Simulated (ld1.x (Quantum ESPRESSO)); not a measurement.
# Pseudopotential generation for promethium: ultrasoft, PBEsol

Aim: build the potential from the settings below, then test how well it stands in for the atom: other configurations, scattering, ghost states and the plane-wave cutoff that it needs.

The numbers are computed with ld1.x (Quantum ESPRESSO) 7.5 (PBEsol, scalar-relativistic, spin-unpolarised reference atom).

## (1) The atom and the settings

Typed settings, in words:

* element: promethium (Pm, Z = 61)
* type: ultrasoft
* frozen core: [Kr] 4d10
* valence charge: 15
* reference configuration: 4f5 5s2 5p6 5d0 6s2 6p0
* partial waves: 5s (bound): rcut 1.90, rcutus 2.10 bohr; 6s (bound): rcut 1.90, rcutus 2.10 bohr; 5p (bound): rcut 3.05, rcutus 3.45 bohr; 6p (bound, empty): rcut 3.05, rcutus 3.45 bohr; 5d (bound, empty): rcut 2.45, rcutus 3.40 bohr; 5d channel at 0.75 Ry: rcut 2.45, rcutus 3.40 bohr; 4f (bound): rcut 1.25, rcutus 1.70 bohr; 4f channel at 0.7 Ry: rcut 1.25, rcutus 1.70 bohr
* local potential: all-electron potential smoothed inside 1.55 bohr (lloc = -1)
* core correction: not asked for
* augmentation charge: PSQ, inside the norm-conserving radii

An earlier all-electron run gives the scale for the radii.

All-electron outer shells of the reference configuration (PBEsol, scalar-relativistic, ld1.x):

```csv
shell,level (eV),outermost node (bohr),outermost maximum (bohr)
4p,-236.42,0.31,0.58
4d,-122.65,0.29,0.60
5s,-41.90,0.70,1.29
5p,-22.68,0.75,1.46
6s,-3.56,1.73,3.72
4f,-2.19,–,0.64
5d,-1.82,0.86,2.20
6p,-1.20,2.09,4.96
```

## (2) Generating the potential

The input, Pm.in:

```
 &input
   title='Pm', zed=61., rel=1, dft='PBESOL', iswitch=3,
   config='[Xe] 4f5 5d0 6s2 6p0',
   nld=4, rlderiv=3.75, eminld=-5.0, emaxld=5.0, deld=0.02
 /
 &inputp
   pseudotype=3, tm=.true., lloc=-1, rcloc=1.55,
   nlcc=.false.,
   which_augfun='PSQ', rmatch_augfun_nc=.true.,
   file_pseudopw='Pm.UPF', file_wfcaegen='ae.wfc', file_wfcncgen='nc.wfc', file_beta='beta', file_chi='chi', file_wfcusgen='us.wfc'
 /
8
5S  1  0   2.00   0.00  1.90  2.10  0.0
6S  2  0   2.00   0.00  1.90  2.10  0.0
5P  2  1   6.00   0.00  3.05  3.45  0.0
6P  3  1   0.00   0.00  3.05  3.45  0.0
5D  3  2   0.00   0.00  2.45  3.40  0.0
5D  3  2   0.00   0.75  2.45  3.40  0.0
4F  4  3   5.00   0.00  1.25  1.70  0.0
4F  4  3   0.00   0.70  1.25  1.70  0.0
 &test
   configts(1)='4f5 5s2 5p6 5d0 6s2 6p0'
 /
```

Command:

```console
$ ld1.x < Pm.in > Pm.out
```

What the program wrote to Pm.out (without the banner and most projector matrices):

```text
     Program LD1 v.7.5
     --------------------------- All-electron run ----------------------------

     Pm
     scalar relativistic calculation

     atomic number is 61.00
     dft =PBESOL   lsd =0 sic =0 latt =0  beta=0.20 tr2=1.0E-14
     Exchange-correlation= PBESOL
                           (   1   4  10   8   0   0   0)
     mesh =1259 r(mesh) = 100.89962 a.u. xmin = -7.00 dx = 0.01250
     1 Ry =  13.60569312 eV, c = 137.03599908

     n l     nl                  e(Ry)          e(Ha)          e(eV)
     1 0     1S 1( 2.00)     -3307.7980     -1653.8990    -45004.8849
     2 0     2S 1( 2.00)      -537.8279      -268.9140     -7317.5214
     2 1     2P 1( 6.00)      -480.3455      -240.1727     -6535.4329
     3 0     3S 1( 2.00)      -117.2656       -58.6328     -1595.4799
     3 1     3P 1( 6.00)       -99.2193       -49.6096     -1349.9467
     4 0     4S 1( 2.00)       -23.2987       -11.6493      -316.9948
     4 1     4P 1( 6.00)       -17.3763        -8.6882      -236.4169
     3 2     3D 1(10.00)       -74.4760       -37.2380     -1013.2979
     5 0     5S 1( 2.00)        -3.0796        -1.5398       -41.8998
     5 1     5P 1( 6.00)        -1.6672        -0.8336       -22.6827
     4 2     4D 1(10.00)        -9.0146        -4.5073      -122.6504
     4 3     4F 1( 5.00)        -0.1609        -0.0804        -2.1889
     5 2     5D 1( 0.00)        -0.1337        -0.0668        -1.8190
     6 0     6S 1( 2.00)        -0.2617        -0.1308        -3.5602
     6 1     6P 1( 0.00)        -0.0885        -0.0442        -1.2039

     final scf error:  3.7E-15 reached in  30 iterations

     Etot =  -20033.942865 Ry,  -10016.971433 Ha, -272575.678671 eV

     Ekin =   21368.025949 Ry,   10684.012974 Ha,  290726.803703 eV
     Encl =  -48721.619738 Ry,  -24360.809869 Ha, -662891.406605 eV
     Eh   =    7769.673259 Ry,    3884.836630 Ha,  105711.790028 eV
     Exc  =    -450.022336 Ry,    -225.011168 Ha,   -6122.865797 eV

     normalization and overlap integrals

     s(1S/1S) =  1.000000  <r> =   0.0232  <r2> =    0.0007  r(max) =   0.0148
     s(2S/2S) =  1.000000  <r> =   0.0990  <r2> =    0.0116  r(max) =   0.0843
     s(2P/2P) =  1.000000  <r> =   0.0871  <r2> =    0.0093  r(max) =   0.0673
     s(3S/3S) =  1.000000  <r> =   0.2606  <r2> =    0.0776  r(max) =   0.2379
     s(3P/3P) =  1.000000  <r> =   0.2589  <r2> =    0.0777  r(max) =   0.2350
     s(4S/4S) =  1.000000  <r> =   0.5930  <r2> =    0.3969  r(max) =   0.5497
     s(4P/4P) =  1.000000  <r> =   0.6280  <r2> =    0.4485  r(max) =   0.5779
     s(3D/3D) =  1.000000  <r> =   0.2363  <r2> =    0.0657  r(max) =   0.1924
     s(5S/5S) =  1.000000  <r> =   1.4399  <r2> =    2.3337  r(max) =   1.2861
     s(5P/5P) =  1.000000  <r> =   1.6938  <r2> =    3.2656  r(max) =   1.4574
     s(4D/4D) =  1.000000  <r> =   0.6885  <r2> =    0.5502  r(max) =   0.6000
     s(4F/4F) =  1.000000  <r> =   1.0681  <r2> =    1.6274  r(max) =   0.6387
     s(5D/5D) =  1.000000  <r> =   3.3122  <r2> =   13.7275  r(max) =   2.2015
     s(6S/6S) =  1.000000  <r> =   4.3556  <r2> =   21.5269  r(max) =   3.7215
     s(6P/6P) =  1.000000  <r> =   6.0311  <r2> =   41.8377  r(max) =   4.9611

     ------------------------ End of All-electron run ------------------------

     --------------------- Generating US pseudopotential ---------------------

      Generating local potential from pseudized AE potential:
      Matching radius rcloc =   1.5500

      Local pseudo, rcloc= 1.551 Estimated cut-off energy=    10.33 Ry
      Wfc-us  5S rcutus= 2.094  Estimated cut-off energy=    12.24 Ry
      Wfc-us  6S rcutus= 2.094  Estimated cut-off energy=    23.79 Ry
      Wfc-us  5P rcutus= 3.453  Estimated cut-off energy=     7.46 Ry
      Wfc-us  6P rcutus= 3.453  Estimated cut-off energy=    14.00 Ry
      Wfc-us  5D rcutus= 3.367  Estimated cut-off energy=    10.06 Ry
      Wfc-us  5D rcutus= 3.367  Estimated cut-off energy=    17.77 Ry
      Wfc-us  4F rcutus= 1.715  Estimated cut-off energy=    54.07 Ry
      Wfc-us  4F rcutus= 1.715  Estimated cut-off energy=    84.61 Ry

      Problem with multipole  7  3:  8  3 l3=  6     -0.0000103

     Q pseudized with Bessel functions
     Expected ecutrho=     445.9519 due to l1=  3   l2=  3

     ------------------- End of pseudopotential generation -------------------

     [... the all-electron block is printed once more ...]


     Computing logarithmic derivative in   3.74490
     Computing logarithmic derivative in   3.74490
     Computing the partial wave expansion
     R is outside the sphere for l=    0 j= 0.00
     R is outside the sphere for l=    0 j= 0.00
     R is outside the sphere for l=    1 j= 0.00
     R is outside the sphere for l=    1 j= 0.00
     R is outside the sphere for l=    2 j= 0.00
     R is outside the sphere for l=    2 j= 0.00
     R is outside the sphere for l=    3 j= 0.00
     R is outside the sphere for l=    3 j= 0.00

     ---------------------- Testing the pseudopotential ----------------------

     Pm
     scalar relativistic calculation

     atomic number is 61.00   valence charge is 15.00
     dft =PBESOL   lsd =0 sic =0 latt =0  beta=0.20 tr2=1.0E-14
     mesh =1259 r(mesh) = 100.89962 xmin = -7.00 dx = 0.01250

     n l     nl             e AE (Ry)        e PS (Ry)    De AE-PS (Ry)
     4 3     4F   1( 5.00)       -0.16088       -0.16072       -0.00016
     1 0     5S   1( 2.00)       -3.07958       -3.07955       -0.00003
     2 1     5P   1( 6.00)       -1.66715       -1.66711       -0.00004
     3 2     5D   1( 0.00)       -0.13369       -0.13370        0.00001
     2 0     6S   1( 2.00)       -0.26167       -0.26166       -0.00000
     3 1     6P   1( 0.00)       -0.08849       -0.08852        0.00003

     eps = 5.8E-15  iter = 49

     Etot =  -20033.942865 Ry,  -10016.971433 Ha, -272575.678671 eV
     Etotps =  -139.988314 Ry,     -69.994157 Ha,   -1904.638044 eV

     Ekin =      26.738372 Ry,      13.369186 Ha,     363.794083 eV
     Encl =    -347.793598 Ry,    -173.896799 Ha,   -4731.972960 eV
     Ehrt =     127.502886 Ry,      63.751443 Ha,    1734.765145 eV
     Ecxc =     -16.179952 Ry,      -8.089976 Ha,    -220.139466 eV
     Epseu=      69.743977 Ry,      34.871989 Ha,     948.915154 eV

     ---------------------- End of pseudopotential test ----------------------
```

It took 1.9 s on 1 thread of Neoverse-V2, shared host. (Generation and the later configuration tests together.)

All-electron and pseudo partial waves u(r) = r·R(r), from the program's wave files:

```tsv
r (bohr)	5d AE	5d PS	4f AE	4f PS
0.173	0.1415	0.0009	0.2157	0.0015
0.345	-0.1095	0.0067	0.6897	0.0220
0.518	-0.2325	0.0217	0.9414	0.0929
0.690	-0.1537	0.0487	0.9737	0.2260
0.862	0.0037	0.0886	0.9040	0.3930
1.035	0.1648	0.1411	0.8019	0.5362
1.208	0.3000	0.2030	0.6981	0.6036
1.380	0.4020	0.2700	0.6037	0.5865
1.553	0.4746	0.3378	0.5203	0.5200
1.725	0.5219	0.4007	0.4488	0.4488
1.898	0.5500	0.4549	0.3875	0.3875
2.070	0.5631	0.4967	0.3358	0.3358
2.242	0.5656	0.5247	0.2918	0.2918
2.415	0.5604	0.5391	0.2544	0.2544
2.588	0.5500	0.5413	0.2226	0.2226
2.760	0.5363	0.5340	0.1958	0.1958
2.932	0.5205	0.5205	0.1730	0.1730
3.105	0.5035	0.5037	0.1535	0.1535
3.278	0.4858	0.4858	0.1367	0.1367
3.450	0.4679	0.4679	0.1223	0.1223
3.623	0.4498	0.4498	0.1098	0.1098
3.795	0.4318	0.4318	0.0989	0.0989
3.968	0.4138	0.4138	0.0892	0.0892
4.140	0.3960	0.3960	0.0808	0.0808
4.312	0.3784	0.3784	0.0733	0.0733
4.485	0.3610	0.3610	0.0665	0.0665
```

## (3) Transferability test

The input, Pm.test.in:

```
 &input
   title='Pm', zed=61., rel=1, dft='PBESOL', iswitch=2,
   config='[Xe] 4f5 5d0 6s2 6p0'
 /
 &test
   file_pseudo='Pm.UPF', nconf=8,
   configts(1)='4f5 5s2 5p6 5d0 6s2 6p0',
   configts(2)='4f5 5s2 5p6 5d0 6s1 6p0',
   configts(3)='4f5 5s2 5p6 5d0 6s0 6p0',
   configts(4)='4f4 5s2 5p6 5d0 6s0 6p0',
   configts(5)='4f6 5s2 5p6 5d0 6s0 6p0',
   configts(6)='4f5 5s2 5p6 5d0 6s1 6p1',
   configts(7)='4f4 5s2 5p6 5d0 6s2 6p0',
   configts(8)='4f5 5s2 5p6 5d0 6s0 6p2'
 /
```

Command:

```console
$ ld1.x < Pm.test.in > Pm.test.out
```

Pm.test.out, the pseudopotential blocks:

```text
     ---------------------- Testing the pseudopotential ----------------------

     Pm
     scalar relativistic calculation

     atomic number is 61.00   valence charge is 15.00
     dft =PBESOL   lsd =0 sic =0 latt =0  beta=0.20 tr2=1.0E-14
     mesh =1259 r(mesh) = 100.89962 xmin = -7.00 dx = 0.01250

     n l     nl             e AE (Ry)        e PS (Ry)    De AE-PS (Ry)
     4 3     4F   1( 5.00)       -0.16088       -0.16072       -0.00016
     1 0     5S   1( 2.00)       -3.07958       -3.07955       -0.00003
     2 1     5P   1( 6.00)       -1.66715       -1.66711       -0.00004
     3 2     5D   1( 0.00)       -0.13369       -0.13370        0.00001
     2 0     6S   1( 2.00)       -0.26167       -0.26166       -0.00000
     3 1     6P   1( 0.00)       -0.08849       -0.08852        0.00003

     eps = 7.1E-15  iter = 67

     Etot =  -20033.942866 Ry,  -10016.971433 Ha, -272575.678672 eV
     Etotps =  -139.988314 Ry,     -69.994157 Ha,   -1904.638041 eV

     Ekin =      26.738372 Ry,      13.369186 Ha,     363.794084 eV
     Encl =    -347.793596 Ry,    -173.896798 Ha,   -4731.972942 eV
     Ehrt =     127.502886 Ry,      63.751443 Ha,    1734.765139 eV
     Ecxc =     -16.179952 Ry,      -8.089976 Ha,    -220.139465 eV
     Epseu=      69.743977 Ry,      34.871988 Ha,     948.915143 eV

     ---------------------- End of pseudopotential test ----------------------

     ---------------------- Testing the pseudopotential ----------------------

     Pm
     scalar relativistic calculation

     atomic number is 61.00   valence charge is 15.00
     dft =PBESOL   lsd =0 sic =0 latt =0  beta=0.20 tr2=1.0E-14
     mesh =1259 r(mesh) = 100.89962 xmin = -7.00 dx = 0.01250

     n l     nl             e AE (Ry)        e PS (Ry)    De AE-PS (Ry)
     4 3     4F   1( 5.00)       -0.60282       -0.60583        0.00301
     1 0     5S   1( 2.00)       -3.52678       -3.52918        0.00240
     2 1     5P   1( 6.00)       -2.11321       -2.11440        0.00119
     3 2     5D   1( 0.00)       -0.53494       -0.53604        0.00110
     2 0     6S   1( 1.00)       -0.61061       -0.61072        0.00011
     3 1     6P   1( 0.00)       -0.38535       -0.39016        0.00481

     eps = 5.2E-15  iter = 45

     Etot =  -20033.509903 Ry,  -10016.754951 Ha, -272569.787911 eV
     Etotps =  -139.555164 Ry,     -69.777582 Ha,   -1898.744735 eV
     dEtot_ae =       0.432963 Ry
     dEtot_ps =       0.433150 Ry,   Delta E=      -0.000187 Ry

     Ekin =      26.337621 Ry,      13.168811 Ha,     358.341591 eV
     Encl =    -341.123630 Ry,    -170.561815 Ha,   -4641.223431 eV
     Ehrt =     121.083473 Ry,      60.541736 Ha,    1647.424573 eV
     Ecxc =     -15.902360 Ry,      -7.951180 Ha,    -216.362635 eV
     Epseu=      70.049733 Ry,      35.024866 Ha,     953.075167 eV

     ---------------------- End of pseudopotential test ----------------------

     ---------------------- Testing the pseudopotential ----------------------

     Pm
     scalar relativistic calculation

     atomic number is 61.00   valence charge is 15.00
     dft =PBESOL   lsd =0 sic =0 latt =0  beta=0.20 tr2=1.0E-14
     mesh =1259 r(mesh) = 100.89962 xmin = -7.00 dx = 0.01250

     n l     nl             e AE (Ry)        e PS (Ry)    De AE-PS (Ry)
     4 3     4F   1( 5.00)       -1.11842       -1.14572        0.02731  !
     1 0     5S   1( 2.00)       -4.04851       -4.06507        0.01656  !
     2 1     5P   1( 6.00)       -2.63052       -2.64367        0.01315  !
     3 2     5D   1( 0.00)       -0.99548       -1.00222        0.00674  !
     2 0     6S   1( 0.00)       -0.98657       -0.98925        0.00268
     3 1     6P   1( 0.00)       -0.70339       -0.72937        0.02599  !

     eps = 2.7E-15  iter =129

     Etot =  -20032.713119 Ry,  -10016.356560 Ha, -272558.947124 eV
     Etotps =  -138.757106 Ry,     -69.378553 Ha,   -1887.886600 eV
     dEtot_ae =       1.229746 Ry
     dEtot_ps =       1.231208 Ry,   Delta E=      -0.001462 Ry

     Ekin =      25.454675 Ry,      12.727338 Ha,     346.328501 eV
     Encl =    -332.896934 Ry,    -166.448467 Ha,   -4529.293525 eV
     Ehrt =     113.853801 Ry,      56.926901 Ha,    1549.059880 eV
     Ecxc =     -15.595508 Ry,      -7.797754 Ha,    -212.187699 eV
     Epseu=      70.426860 Ry,      35.213430 Ha,     958.206243 eV

     ---------------------- End of pseudopotential test ----------------------
```

5 tests gave no usable energy difference (4f4 5s2 5p6 5d0 6s0 6p0; 4f6 5s2 5p6 5d0 6s0 6p0; 4f5 5s2 5p6 5d0 6s1 6p1; 4f4 5s2 5p6 5d0 6s2 6p0; others); the test run stopped with "negative rho".

Excitation and ionisation energies from 4f5 5s2 5p6 5d0 6s2 6p0, with the error of the potential.

| valence configuration | charge | ΔE all-electron (eV) | error AE − PS (meV) |
| --- | --- | --- | --- |
| 4f5 5s2 5p6 5d0 6s1 6p0 | +1 | 5.891 | -2.5 |
| 4f5 5s2 5p6 5d0 6s0 6p0 | +2 | 16.732 | -20 |

## (4) Does it scatter like the atom?

Taken from the files of the generation run. The phase is arctan(r·u′/u) with u = r·R, unwrapped, with energies in Ry. A pole is an energy at which the radial function vanishes at the test radius. The pseudo phase is shifted by a multiple of π to meet the all-electron one at the reference energy. Levels narrower than the energy grid can be missing from the poles. Left out: p, d, where the overlap operator is not positive , so their phases aren't trusted. The last column is the largest difference on the grid between −1 and +1 Ry.

```tsv
channel	radius (bohr)	reference (Ry)	poles AE	poles PS	window around the reference with phases within 0.05 rad (Ry)	largest difference near zero (rad)
s	3.75	-0.26	-3.07, 0.95	-3.07, 0.94, 2.40	below 2.1	0.001
f	3.75	-0.16	-0.14, 2.15	-0.14, 2.15	below 3.7	0.000
```

Phases (rad) along the scan:

```tsv
E (Ry)	s AE	s PS	f AE	f PS
-5.00	1.443	1.443	1.456	1.456
-4.48	1.435	1.435	1.450	1.450
-3.96	1.424	1.424	1.443	1.443
-3.44	1.408	1.408	1.435	1.435
-2.92	-1.731	-1.731	1.425	1.425
-2.40	-1.764	-1.764	1.412	1.412
-1.88	-1.801	-1.801	1.395	1.395
-1.36	-1.865	-1.865	1.371	1.371
-0.84	-2.022	-2.022	1.334	1.334
-0.32	-2.878	-2.878	1.239	1.239
0.20	-4.409	-4.409	-1.948	-1.948
0.72	-4.661	-4.662	-2.414	-2.414
1.24	-4.765	-4.767	-4.167	-4.167
1.76	-4.853	-4.862	-4.601	-4.601
2.28	-4.993	-5.303	-4.742	-4.741
2.80	-5.533	-8.427	-4.859	-4.858
3.32	-7.298	-10.336	-5.120	-5.114
3.84	-7.649	-10.780	-7.012	-6.974
4.36	-7.753	-10.893	-7.646	-7.639
4.88	-7.806	-10.949	-7.769	-7.765
```

## (5) Plane-wave convergence, by spherical Bessel functions

A separate test, outside the generator: the pseudo-atom's Hamiltonian at the reference potential is diagonalised in spherical Bessel functions j_l(qr) that vanish at 20 bohr, with q² up to the cutoff.

No cutoffs are read. The overlap operator is not positive in p, d (lowest eigenvalue -0.901), so the test is not defined there. The ghost test is not conclusive.

## (6) Outcome

```
                                                quantity                                                    value
                                                 cutoffs                                           not determined
                                            bound ghosts                                           not determined
                            largest test error (AE − PS)  -20 meV, for 4f5 5s2 5p6 5d0 6s0 6p0 (5 tests unsolved)
largest phase difference near zero energy, channels read                                                0.001 rad
         lowest eigenvalue of the overlap (Bessel basis)                                               -0.901 (p)
               density cutoff estimated by the generator                                                   446 Ry
```

In words: The overlap operator is not positive definite in p, d, so a plane-wave run would break down once the basis is large enough. The worst unpolarised test, 4f5 5s2 5p6 5d0 6s0 6p0, is off by 20 meV on 16.7 eV; by total energies transferability rates as good where solved. The test run broke off, so later configurations gave nothing; the verdict rests on few tests. No cutoffs are read. Ghosts could not be judged. Near zero energy the phases of the channels with partial waves that could be evaluated agree within 0.001 rad.
